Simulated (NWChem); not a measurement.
# Two attempts at SiAsH5F+ (SMILES F[SiH2][AsH3+])

Wanted: the energy of SiAsH5F+, TPSSh-D3(BJ)/x2c-SVPall-2c (ZORA, density fitting with weigend coulomb fitting).

Program for the calculation: NWChem 7.3.0.

1 further run of the same task is left out (set aside as unsound or not needed).

### 1 The system as given

SiAsH5F+: 8 atoms, total charge +1, spin state singlet. SMILES: `F[SiH2][AsH3+]`. The shape comes from GFN2-xTB, which is rough for such elements, and wasn't checked as a minimum.

Bond lengths: F1–Si2 1.588 Å, Si2–As3 2.479 Å, Si2–H4 1.454 Å, Si2–H5 1.454 Å, As3–H6 1.477 Å, As3–H7 1.478 Å, As3–H8 1.477 Å. Some angles: F1–Si2–As3 96.9°, F1–Si2–H4 109.3°, F1–Si2–H5 109.3°, As3–Si2–H4 104.9°, As3–Si2–H5 104.7°, Si2–As3–H6 119.3°, Si2–As3–H7 118.4°, Si2–As3–H8 118.9°, H4–Si2–H5 127.2°, H6–As3–H7 98.7°.

### 2 Try one

Input file input.nw:

```
start input
title "AsFH5Si energy"
memory stack 880 mb heap 220 mb global 1100 mb
charge 1

geometry units angstroms noautosym nocenter
 zmatrix
   F
   Si 1 1.588272
   As 2 2.479298 1 96.85069
   H 2 1.453645 1 109.32251 3 108.42404
   H 2 1.454461 4 127.23723 1 -134.90123
   H 3 1.47714 2 119.28167 4 -172.36237
   H 3 1.477751 6 98.67809 2 129.6426
   H 3 1.476988 6 98.61377 7 100.16686
 end
end

basis spherical bse
 F library aug-def2-SVP
 Si library aug-def2-SVP
 As library aug-def2-SVP
 H library aug-def2-SVP
end

basis "cd basis" spherical
 F library "weigend coulomb fitting"
 Si library "weigend coulomb fitting"
 As library "weigend coulomb fitting"
 H library "weigend coulomb fitting"
end

relativistic
 zora on
end

dft
 xc xctpssh
 mult 1
 disp vdw 4
 grid medium
 convergence energy 1e-07
 direct
 iterations 60
 mulliken
 print low
end

task dft energy
```

Launch:

```bash
nwchem input.nw > input.out
```

What it wrote:

```text
Northwest Computational Chemistry Package (NWChem) 7.3.0
             --------------------------------------------------------

           Job information
           ---------------

    nwchem branch   = 7.3.0
    use scalapack   = T
    input           = input.nw
    prefix          = input.
    data base       = ./input.db
    status          = startup
    nproc           =        1

           Memory information
           ------------------

    heap     =     28835834 doubles =      220.0 Mbytes
    stack    =    115343359 doubles =      880.0 Mbytes
    global   =    144179200 doubles =     1100.0 Mbytes (distinct from heap & stack)
    total    =    288358393 doubles =     2200.0 Mbytes
    verify   = yes
    hardfail = no

           Directory information
           ---------------------

  0 permanent = .
  0 scratch   = .

[... 32 lines left out ...]
            Nuclear Dipole moment (a.u.)
[... 78 lines left out ...]
 Attempting to read a basis set from a  non-existing file:
 <dir>
 ------------------------------------------------------------------------
 bas_tag_lib: failed opening basis file                   0
 ------------------------------------------------------------------------
 input error at line   20: at end of line looking for character string
  F library aug-def2-SVP
 ------------------------------------------------------------------------
  current input line :
    20:  F library aug-def2-SVP
 ------------------------------------------------------------------------
 ------------------------------------------------------------------------
 There is an error in the specified basis set
 ------------------------------------------------------------------------

0:bas_tag_lib: failed opening basis file:Received an Error in Communication
  Errorcode: -1
```

Wall time 0.59 s (1 thread of Intel Xeon Platinum 8488C (Sapphire Rapids), shared host); peak memory 0.072 GiB.

### 3 Diagnosis

The program stopped with an error.

The log says `There is an error in the specified basis set`. Cause: the input names a basis that the program doesn't know. To mend it: basis set x2c-SVPall-2c in place of aug-def2-SVP.

### 4 The mended input

Input file input.nw:

```
START input
TITLE "AsFH5Si"
memory total 2200 mb
charge 1
GEOMETRY units angstrom noautosym nocenter
  zmatrix
    F
    Si 1 1.588272
    As 2 2.479298 1 96.85069
    H 2 1.453645 1 109.32251 3 108.42404
    H 2 1.454461 4 127.23723 1 -134.90123
    H 3 1.47714 2 119.28167 4 -172.36237
    H 3 1.477751 6 98.67809 2 129.6426
    H 3 1.476988 6 98.61377 7 100.16686
  end
END
BASIS spherical bse
  * library x2c-SVPall-2c
END
BASIS "cd basis" spherical
  * library "weigend coulomb fitting"
END
RELATIVISTIC
  zora on
END
DFT
  xc xctpssh
  mult 1
  disp vdw 4
  grid medium
  convergence energy 1e-07
  direct
  iterations 200
  mulliken
END
TASK dft
```

Launch:

```bash
nwchem input.nw > input.out
```

What it wrote:

```text
[...]
          Wavefunction type:  closed shell.
          No. of atoms     :     8
          No. of electrons :    60
[...]
          Charge           :     1
          Spin multiplicity:     1
[...]
          AO basis - number of functions:    98
[...]
              XC Information
              --------------
                  TPSS hybrid Method XC Functional
                     Hartree-Fock (Exact) Exchange  0.100
                  TPSS metaGGA Exchange Functional  0.900
             TPSS03 metaGGA Correlation Functional  1.000
[...]
 d= 0,ls=0.0,diis     1  -2664.2276297142 -2.93D+03  6.12D-02  1.71D+02     8.5
[...]
 d= 0,ls=0.0,diis    10  -2664.6341366882 -5.12D-08  1.37D-06  7.59D-08    34.9
[...]
         Total DFT energy =    -2664.634136688175
      One electron energy =    -4212.960220745156
           Coulomb energy =     1402.254412090212
    Exchange-Corr. energy =     -117.502386137750
 Nuclear repulsion energy =      263.580773450486
    Dispersion correction =       -0.006715345967
[...]
      Total Density - Mulliken Population Analysis
     ---------------------------------------------
    Atom       Charge   Shell Charges
 -----------   ------   -------------------------------------------------------
    1 F    9     9.27   1.99  1.13  0.79  3.34  2.00  0.01
    2 Si  14    13.24   2.00  1.98  1.07  0.13  0.07  5.85  1.19  0.65  0.30
    3 As  33    32.88   2.00  2.00  1.99  1.30  0.30  1.60  4.37  0.11  5.89  1.74  1.50  8.07  1.84  0.17
    4 H    1     0.98   0.74  0.23  0.01
    5 H    1     0.98   0.74  0.23  0.01
    6 H    1     0.87   0.71  0.15  0.02
    7 H    1     0.89   0.71  0.16  0.02
    8 H    1     0.88   0.71  0.15  0.02
[...]
```

Run time: 36 s. Hardware: 1 thread of Intel Xeon Platinum 8488C (Sapphire Rapids), shared host; peak memory 0.13 GiB.

### 5 Results

Level: TPSSh-D3(BJ)/x2c-SVPall-2c (ZORA, density fitting with weigend coulomb fitting).

| quantity | value |
| --- | --- |
| total energy | -2664.63414 Eh |
| HOMO energy | -14.59 eV |
| LUMO energy | -6.78 eV |
| HOMO–LUMO gap | 7.82 eV |
| dispersion energy | -17.63 kJ/mol |
